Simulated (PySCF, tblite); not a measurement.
# C7H11BO2: geometry, infrared bands and NMR shifts

Wanted: the infrared bands and NMR shifts of C7H11BO2 (`COc1ccc(B(C)C)o1`), by calculation.

Programs: tblite 0.8.0 and PySCF 2.14.0, with density-fitted response routines of our own. Each step states its level of theory. These are calculated values for one molecule in the gas phase, unless marked as measured. Atoms are numbered from 0 throughout.

## Step 1: The starting structure

21 atoms, charge 0, multiplicity 1; geometry from: force field or distance geometry start.

Bonds of the start (Å): C0–O1 1.40, O1–C2 1.36, C2–C3 1.40, C3–C4 1.38, C4–C5 1.40, C5–B6 1.56, B6–C7 1.60, B6–C8 1.60, C5–O9 1.31, O9–C2 1.31, C0–H10 1.11, C0–H11 1.10, C0–H12 1.12, C3–H13 1.09, C4–H14 1.10, C7–H15 1.09, C7–H16 1.08, C7–H17 1.11, C8–H18 1.10, C8–H19 1.12, C8–H20 1.11.

## Step 2: Geometry optimisation with GFN2-xTB

The job: settings as JSON, then the geometry in Å.

```
{"job": {"kind": "relax", "xc": "GFN2-xTB", "basis": "xTB"}, "charge": 0, "multiplicity": 1}
C      3.897100    -0.522000    -0.642400
O      3.158000     0.287600     0.229500
C      1.800500     0.400300     0.316300
C      1.158800     1.250600     1.231400
C     -0.194400     1.107200     1.031500
C     -0.345700     0.201000    -0.019600
B     -1.723800    -0.251200    -0.605100
C     -2.204600    -1.675800    -0.045800
C     -2.866400     0.865600    -0.591200
O      0.854500    -0.177700    -0.387900
H      3.369100    -1.484300    -0.773700
H      3.987300    -0.051800    -1.634700
H      4.914900    -0.688700    -0.215900
H      1.637100     1.875900     1.981600
H     -1.011700     1.622900     1.564000
H     -2.706500    -2.249100    -0.827700
H     -1.358500    -2.213200     0.368100
H     -2.926800    -1.494500     0.779400
H     -2.624300     1.700400    -1.270900
H     -3.776100     0.325700    -0.947100
H     -3.047400     1.188100     0.459700
```

Started as:

```
> OMP_NUM_THREADS=1 python probes_run.py task.json out
```

The driver reads the jobs from task.json and runs them one after another.

What it wrote:

```text
step      E/eV     max force
  0    -813.67684    3.480
  1    -814.04121    1.891
  2    -814.18612    1.220
  3    -814.31482    0.647
  4    -814.34609    0.416
  5    -814.37426    0.368
  6    -814.39865    0.424
  7    -814.42537    0.357
  8    -814.44275    0.332
  9    -814.45763    0.264
 10    -814.47160    0.339
 11    -814.48622    0.412
 12    -814.50265    0.374
 13    -814.52010    0.343
 14    -814.53617    0.345
 15    -814.55090    0.278
 16    -814.56533    0.316
 17    -814.58065    0.325
 18    -814.59683    0.412
 19    -814.61302    0.399
 20    -814.62998    0.388
 21    -814.64867    0.328
 22    -814.66801    0.294
 23    -814.68642    0.284
 24    -814.70433    0.305
 25    -814.72215    0.315
 26    -814.73722    0.279
 27    -814.74844    0.257
 28    -814.75816    0.258
 29    -814.76776    0.260
 30    -814.77724    0.302
 31    -814.78695    0.238
 32    -814.79520    0.164
 33    -814.79854    0.157
 34    -814.80177    0.117
 35    -814.80422    0.102
 36    -814.80660    0.118
 37    -814.80899    0.166
 38    -814.81145    0.181
 39    -814.81344    0.118
 40    -814.81484    0.090
 41    -814.81607    0.094
 42    -814.81770    0.122
 43    -814.82002    0.149
 44    -814.82280    0.129
 45    -814.82584    0.143
 46    -814.82931    0.150
 47    -814.83377    0.167
 48    -814.83916    0.177
 49    -814.84449    0.169
 50    -814.84839    0.147
 51    -814.85129    0.119
 52    -814.85372    0.134
 53    -814.85643    0.130
 54    -814.85967    0.133
 55    -814.86331    0.153
 56    -814.86665    0.160
 57    -814.87048    0.132
 58    -814.87352    0.116
 59    -814.87599    0.123
 60    -814.87856    0.123
 61    -814.88183    0.129
 62    -814.88558    0.171
 63    -814.89008    0.209
 64    -814.89594    0.206
 65    -814.90345    0.242
 66    -814.91144    0.220
 67    -814.91774    0.203
 68    -814.92090    0.253
 69    -814.92707    0.190
 70    -814.93159    0.136
 71    -814.93630    0.112
 72    -814.93915    0.112
 73    -814.94177    0.111
 74    -814.94513    0.133
 75    -814.94741    0.099
 76    -814.94955    0.101
 77    -814.95108    0.087
 78    -814.95252    0.080
 79    -814.95385    0.072
 80    -814.95508    0.068
 81    -814.95597    0.061
 82    -814.95684    0.058
 83    -814.95789    0.064
 84    -814.95923    0.086
 85    -814.96080    0.109
 86    -814.96266    0.118
 87    -814.96481    0.110
 88    -814.96716    0.126
 89    -814.96923    0.152
 90    -814.97074    0.102
 91    -814.97196    0.084
 92    -814.97271    0.052
 93    -814.97321    0.044
 94    -814.97408    0.055
 95    -814.97526    0.066
 96    -814.97637    0.075
 97    -814.97732    0.054
 98    -814.97799    0.056
 99    -814.97840    0.045
100    -814.97871    0.040
101    -814.97894    0.040
102    -814.97920    0.041
103    -814.97947    0.037
104    -814.97975    0.039
105    -814.98002    0.034
106    -814.98029    0.035
107    -814.98055    0.032
108    -814.98078    0.028
109    -814.98095    0.027
110    -814.98106    0.022
111    -814.98117    0.021
112    -814.98133    0.025
113    -814.98151    0.022
114    -814.98167    0.029
115    -814.98181    0.032
116    -814.98196    0.030
117    -814.98217    0.026
118    -814.98239    0.029
119    -814.98253    0.025
120    -814.98261    0.024
121    -814.98270    0.023
122    -814.98283    0.029
123    -814.98300    0.031
124    -814.98313    0.020
125    -814.98320    0.015
126    -814.98324    0.010
127    -814.98327    0.012
128    -814.98329    0.007
```

Step by step: (not every step is listed)

| step | energy from step 0 (eV) | largest force (eV/Å) |
| --- | --- | --- |
| 0 | 0.0000 | 3.4795 |
| 1 | -0.3644 | 1.8907 |
| 2 | -0.5093 | 1.2203 |
| 3 | -0.6380 | 0.6473 |
| 4 | -0.6693 | 0.4157 |
| 5 | -0.6974 | 0.3681 |
| 6 | -0.7218 | 0.4237 |
| 7 | -0.7485 | 0.3568 |
| 8 | -0.7659 | 0.3324 |
| 19 | -0.9362 | 0.3988 |
| 30 | -1.1004 | 0.3021 |
| 41 | -1.1392 | 0.0941 |
| 52 | -1.1769 | 0.1340 |
| 63 | -1.2132 | 0.2089 |
| 74 | -1.2683 | 0.1332 |
| 85 | -1.2840 | 0.1092 |
| 96 | -1.2995 | 0.0745 |
| 107 | -1.3037 | 0.0320 |
| 118 | -1.3056 | 0.0289 |
| 123 | -1.3062 | 0.0314 |
| 124 | -1.3063 | 0.0204 |
| 125 | -1.3064 | 0.0149 |
| 126 | -1.3064 | 0.0100 |
| 127 | -1.3064 | 0.0124 |
| 128 | -1.3065 | 0.0075 |

Distances of close pairs at the start and the end, largest changes first:

| bond | before (Å) | after (Å) | change (Å) |
| --- | --- | --- | --- |
| C5–O9 | 1.311 | 1.384 | +0.073 |
| C5–B6 | 1.564 | 1.527 | -0.037 |
| C4–H14 | 1.103 | 1.071 | -0.032 |
| C2–C3 | 1.404 | 1.374 | -0.031 |
| C8–H19 | 1.116 | 1.087 | -0.029 |
| C0–H12 | 1.116 | 1.088 | -0.028 |
| C3–C4 | 1.375 | 1.403 | +0.028 |
| C8–H20 | 1.114 | 1.087 | -0.027 |

The end geometry stands in the next job.

## Step 3: Infrared spectrum with GFN2-xTB

The job: settings as JSON, then the geometry in Å.

```
{"job": {"kind": "ir", "xc": "GFN2-xTB", "basis": "xTB"}, "charge": 0, "multiplicity": 1}
C      3.338453    -1.022398    -0.224062
O      3.111750     0.236149     0.383389
C      1.831156     0.617695     0.470859
C      1.328509     1.776805     1.010302
C     -0.061802     1.678600     0.845700
C     -0.343017     0.479106     0.220745
B     -1.656124    -0.165866    -0.217999
C     -1.655704    -1.590566    -0.902116
C     -3.013989     0.613228     0.004584
O      0.863710    -0.161927     0.000439
H      2.861184    -1.823276     0.347124
H      2.953838    -1.037466    -1.247437
H      4.417385    -1.159230    -0.229507
H      1.895286     2.568018     1.453429
H     -0.786095     2.407110     1.149429
H     -2.290337    -1.615242    -1.786312
H     -0.665763    -1.936903    -1.186895
H     -2.071813    -2.329546    -0.217120
H     -3.140448     1.349985    -0.788708
H     -3.887420    -0.033321    -0.026628
H     -3.037679     1.165989     0.940312
```

What it wrote:

```text
mode    cm-1     km/mol
  1      25.9      0.33
  2      54.9      0.69
  3      76.4      1.70
  4     104.8      0.67
  5     107.9      4.54
  6     116.5      1.37
  7     161.1      0.37
  8     207.6      2.42
  9     254.7      0.93
 10     306.2      1.87
 11     370.7      3.61
 12     381.0      4.05
 13     484.0      2.35
 14     512.7      5.85
 15     617.1      1.34
 16     642.4     18.81
 17     670.8     46.08
 18     737.4      3.58
 19     795.9     17.30
 20     818.3     11.28
 21     846.8      0.45
 22     857.5     10.07
 23     878.1    132.05
 24     916.3     13.62
 25     970.8     15.04
 26    1032.7     10.23
 27    1050.6     66.61
 28    1075.0    123.41
 29    1124.3      1.48
 30    1142.0     43.78
 31    1151.6     21.00
 32    1162.8     82.01
 33    1258.3    258.40
 34    1298.1      6.87
 35    1383.8     26.03
 36    1387.2     39.24
 37    1390.6      8.62
 38    1398.5     12.83
 39    1454.1      7.31
 40    1462.5    459.63
 41    1472.9    243.88
 42    1490.2      1.91
 43    1492.2      0.32
 44    1495.3      9.73
 45    1502.1      7.62
 46    1570.4    168.36
 47    2953.5     25.77
 48    2967.7     20.42
 49    2999.0      9.92
 50    3002.9     48.92
 51    3022.4     25.94
 52    3037.0     50.79
 53    3039.7     11.88
 54    3041.8     18.13
 55    3044.6     42.39
 56    3177.9     15.37
 57    3197.5     14.15
```

The strongest bands and the atoms that carry them (share of the mass-weighted mode):

| cm⁻¹ | km/mol | atoms |
| --- | --- | --- |
| 878 | 132.1 | B6 25 %, H18 16 %, H15 13 %, H17 12 % |
| 1051 | 66.6 | H13 38 %, O1 14 %, C0 13 % |
| 1075 | 123.4 | O1 20 %, C0 14 %, B6 12 %, O9 11 % |
| 1163 | 82.0 | H14 30 %, B6 18 %, C5 16 %, H13 11 % |
| 1258 | 258.4 | B6 35 %, C5 31 %, C4 12 % |
| 1462 | 459.6 | C5 26 %, C2 19 %, C4 16 %, H10 13 % |
| 1473 | 243.9 | H11 33 %, H10 32 % |
| 1570 | 168.4 | C2 44 %, C3 23 %, C4 13 %, C5 12 % |

## Step 4: NMR shieldings: PBE0/pcSseg-1

Settings changed since step 3:

```diff
@@ -1,2 +1,2 @@
-{"job": {"kind": "ir", "xc": "GFN2-xTB", "basis": "xTB"}, "charge": 0, "multiplicity": 1}
+{"job": {"kind": "nmr", "xc": "PBE0", "basis": "pcSseg-1"}, "charge": 0, "multiplicity": 1}
 C      3.338453    -1.022398    -0.224062
```

With the program's defaults for keys left out, this is: GIAO PBE0/pcSseg-1 NMR shielding, non-relativistic, gas phase.

What it wrote:

```text
coarse grid: 17680 points
cycle   1  E = -447.8825938107  dE =  1.636e+00  |g| = 7.472e-01  |ddm| = 4.115e+00
cycle   2  E = -447.8087493401  dE =  7.384e-02  |g| = 9.750e-01  |ddm| = 1.236e+00
cycle   3  E = -448.0016447888  dE = -1.929e-01  |g| = 1.394e-01  |ddm| = 7.330e-01
cycle   4  E = -448.0053777053  dE = -3.733e-03  |g| = 6.498e-02  |ddm| = 1.611e-01
cycle   5  E = -448.0063029248  dE = -9.252e-04  |g| = 1.987e-02  |ddm| = 6.536e-02
cycle   6  E = -448.0063849010  dE = -8.198e-05  |g| = 5.123e-03  |ddm| = 1.891e-02
cycle   7  E = -448.0063894436  dE = -4.543e-06  |g| = 1.856e-03  |ddm| = 4.137e-03
final grid: 171176 points
cycle   8  E = -448.0831436972  dE = -4.111e-05  |g| = 1.346e-02  |ddm| = 3.640e-02
cycle   9  E = -448.0831076093  dE =  3.609e-05  |g| = 1.952e-02  |ddm| = 1.872e-02
cycle  10  E = -448.0831778432  dE = -7.023e-05  |g| = 2.318e-03  |ddm| = 1.205e-02
cycle  11  E = -448.0831790917  dE = -1.248e-06  |g| = 3.407e-04  |ddm| = 2.146e-03
cycle  12  E = -448.0831791095  dE = -1.783e-08  |g| = 1.861e-04  |ddm| = 3.691e-04
cycle  13  E = -448.0831791163  dE = -6.822e-09  |g| = 4.554e-05  |ddm| = 1.514e-04
cycle  14  E = -448.0831791168  dE = -4.158e-10  |g| = 1.526e-05  |ddm| = 4.724e-05
converged SCF energy = -448.0831791168

GIAO shielding tensors (ppm)
atom      isotropic    diamagn.    paramagn.     s11        s22        s33       span
  0 C      130.394     245.630    -115.236    103.721    107.770    179.691     75.971
  1 O      230.168     393.221    -163.053    117.917    284.482    288.105    170.188
  2 C       12.865     258.007    -245.142    -51.138     24.694     65.038    116.176
  3 C       92.890     255.987    -163.097     37.492     81.476    159.702    122.211
  4 C       47.689     257.145    -209.456    -47.115     31.989    158.192    205.307
  5 C       25.033     252.800    -227.767    -55.908     38.052     92.955    148.864
  6 B       39.339     189.039    -149.700    -21.473     18.711    120.780    142.253
  7 C      177.916     253.828     -75.912    159.286    184.720    189.743     30.457
  8 C      179.537     252.572     -73.034    165.027    182.749    190.836     25.809
  9 O       43.613     406.147    -362.534    -94.928     -6.235    232.002    326.929
 10 H       27.483      30.575      -3.092     23.850     25.749     32.850      9.000
 11 H       27.438      30.678      -3.240     23.706     25.894     32.713      9.007
 12 H       27.607      26.721       0.886     23.322     26.093     33.405     10.084
 13 H       25.888      32.161      -6.273     22.500     26.950     28.212      5.712
 14 H       24.038      33.844      -9.806     21.875     22.912     27.328      5.453
 15 H       30.976      30.317       0.658     26.784     29.668     36.474      9.690
 16 H       30.212      34.526      -4.314     24.577     30.036     36.024     11.447
 17 H       31.121      30.654       0.466     27.113     29.205     37.043      9.930
 18 H       31.059      30.114       0.945     27.089     29.190     36.897      9.807
 19 H       30.889      29.246       1.643     26.530     30.106     36.031      9.501
 20 H       30.686      31.511      -0.825     25.653     30.380     36.025     10.372
```

Wall time 3.2 min (1 thread of Intel Xeon at 2.50GHz, shared host); peak memory 1 GiB.

Shifts follow as δ = σ(reference) − σ, with reference shieldings (ppm) from runs at the same level and on the same kind of geometry: 1H TMS 31.72, 13C TMS 186.9, 17O H2O 336.1, 11B BF3·OEt2 100.1. The references are single molecules in the gas phase, so shifts against H2O, NH3, PH3, H3PO4 or CFCl3 are not on the usual liquid scales and can be off by tens of ppm. Atoms listed in one row are averaged.

| atoms | environment | σ (ppm) | δ (ppm) | δ scaled to CDCl3 |
| --- | --- | --- | --- | --- |
| C2 | aromatic carbon bearing oxygen | 12.9 | 174.1 | 168.0 |
| C5 | substituted aromatic carbon next to the ring oxygen | 25.0 | 161.9 | 156.1 |
| C4 | aromatic CH | 47.7 | 139.2 | 134.0 |
| C3 | aromatic CH | 92.9 | 94.0 | 89.9 |
| C0 | methyl carbon bonded to O | 130.4 | 56.5 | 53.3 |
| C7, C8 | methyl carbon bonded to B | 178.7 | 8.2 | 6.1 |
| H14 | hydrogen on an aromatic CH | 24.04 | 7.68 | 7.34 |
| H13 | hydrogen on an aromatic CH | 25.89 | 5.83 | 5.60 |
| H10, H11, H12 | hydrogen on a methyl carbon bonded to O | 27.51 | 4.21 | 4.07 |
| H15, H16, H17, H18, H19, H20 | hydrogen on a methyl carbon bonded to B | 30.82 | 0.89 | 0.95 |
| O9 | aromatic ring oxygen | 43.6 | 292.5 | – |
| O1 | ether oxygen | 230.2 | 105.9 | – |
| B6 | boron bonded to 3 C | 39.3 | 60.7 | – |

The scaled column applies a straight-line fit of computed shieldings to shifts measured in CDCl3 (root-mean-square error 0.16 ppm for H, 1.9 ppm for C).

The run also stored atomic charges by several schemes (e):

| atoms | Mulliken | IAO | Hirshfeld | ESP fit |
| --- | --- | --- | --- | --- |
| C0 | -0.03 | -0.21 | -0.03 | -0.08 |
| O1 | -0.47 | -0.31 | -0.10 | -0.37 |
| C2 | 0.47 | 0.39 | 0.15 | 0.67 |
| C3 | -0.14 | -0.28 | -0.12 | -0.63 |
| C4 | -0.11 | -0.15 | -0.06 | 0.08 |
| C5 | 0.01 | 0.00 | -0.05 | -0.48 |
| B6 | 0.44 | 0.25 | 0.16 | 0.70 |
| C7, C8 | -0.52 | -0.57 | -0.20 | -0.64 |
| O9 | -0.43 | -0.25 | -0.05 | -0.09 |

Mayer bond orders: C0–O1 0.88, O1–C2 1.07, C2–C3 1.46, C3–C4 1.32, C4–C5 1.50, C5–B6 1.07, B6–C7 1.04, B6–C8 1.03, C5–O9 0.88, O9–C2 1.14.

Ring of atoms C2, C3, C4, C5, O9: NICS(0) -10.1, NICS(1) -9.0, NICS(1)zz -21.8 ppm (means of both faces).

Orbitals, density, ELF and potential are computed afterwards from the orbital file.

Frontier orbitals at PBE0/pcSseg-1, with the share of their density that lies nearest to each atom:

| orbital | energy (eV) | lies on |
| --- | --- | --- |
| HOMO | -6.15 | C5 30 %; C2, C3 about 17 % each; O1 14 % |
| LUMO | -1.01 | B6 34 %; C4 17 %; C2 11 % |

ELF in a plane through or near 15 of the atoms.

Ten even steps from '0' (0.00) to '9' (1.00):
```
0000000000000000000000000000
0000000000000000000000000000
0000000000100000000000000000
0000000039970004400000000000
0000000079992059970000000000
0000000039985489960000000000
0000000002595439801662000000
0000015612865435105874000000
0000028876641564315664100000
0000006537387636858538720000
0007985561274637168789960000
0009996743088203884148920000
0008995463011036544100000000
0000430110000799417400000000
0000000000000999656400000000
0000000000000485211100000000
0000000000000000000000000000
0000000000000000000000000000
0000000000000000000000000000
0000000000000000000000000000
```
The map spans 14.1 Å across and 11.2 Å up, centred on the molecule. Atoms in the plane (x, y in Å): C0 (-3.4, -0.9), O1 (-3.1, 0.5), C2 (-1.8, 0.8), C3 (-1.3, 2.1), C4 (0.1, 1.9), C5 (0.4, 0.5), B6 (1.6, -0.3), C7 (1.6, -1.9), C8 (3.0, 0.4), O9 (-0.9, -0.1), H12 (-4.5, -1.0), H13 (-1.8, 3.0), H14 (0.9, 2.6), H16 (0.6, -2.3), H19 (3.9, -0.2).

On the surface of density 0.002 e/bohr³ the electrostatic potential runs from -0.85 V near O1 to 1.04 V near H12.

## Step 5: What came out

| quantity | value |
| --- | --- |
| strongest single infrared mode (GFN2-xTB) | 1462 cm⁻¹, 460 km/mol |
| zero-point energy (GFN2-xTB) | 104.6 kcal/mol |
| 13C shifts against TMS (PBE0/pcSseg-1, means over atoms taken as alike) | 174.1, 161.9, 139.2, 94.0, 56.5, 8.2 ppm |
| 1H shifts against TMS (PBE0/pcSseg-1, means over atoms taken as alike) | 7.68, 5.83, 4.21, 0.89 ppm |
| 17O shifts against H2O (PBE0/pcSseg-1) | 292.5, 105.9 ppm |
| 11B shifts against BF3·OEt2 (PBE0/pcSseg-1) | 60.7 ppm |
| surface potential, least and greatest | -0.85 V and 1.04 V |

In words: Relaxing lowered the energy by 1.306 eV in 128 steps; the close pair that moved most is C5–O9, from 1.311 to 1.384 Å. All 57 modes are real, so the xTB geometry is a minimum. The strongest single mode, at 1462 cm⁻¹, is spread over several atoms, C5, C2, C4, H10 among them. Unscaled tight-binding wavenumbers are off by several per cent, some by more. Its intensities can rank the bands wrongly. At PBE0/pcSseg-1: The widest tensor belongs to O9: span 327 ppm, with a paramagnetic part of -363 ppm. NICS(1)zz of -22 ppm above the planar ring from C2 marks a diatropic (aromatic) ring current. At PBE0/pcSseg-1, counted by nearest atom on the grid, the HOMO lies on C5 30 %; C2, C3 about 17 % each, the LUMO on B6 34 %; C4 17 %.
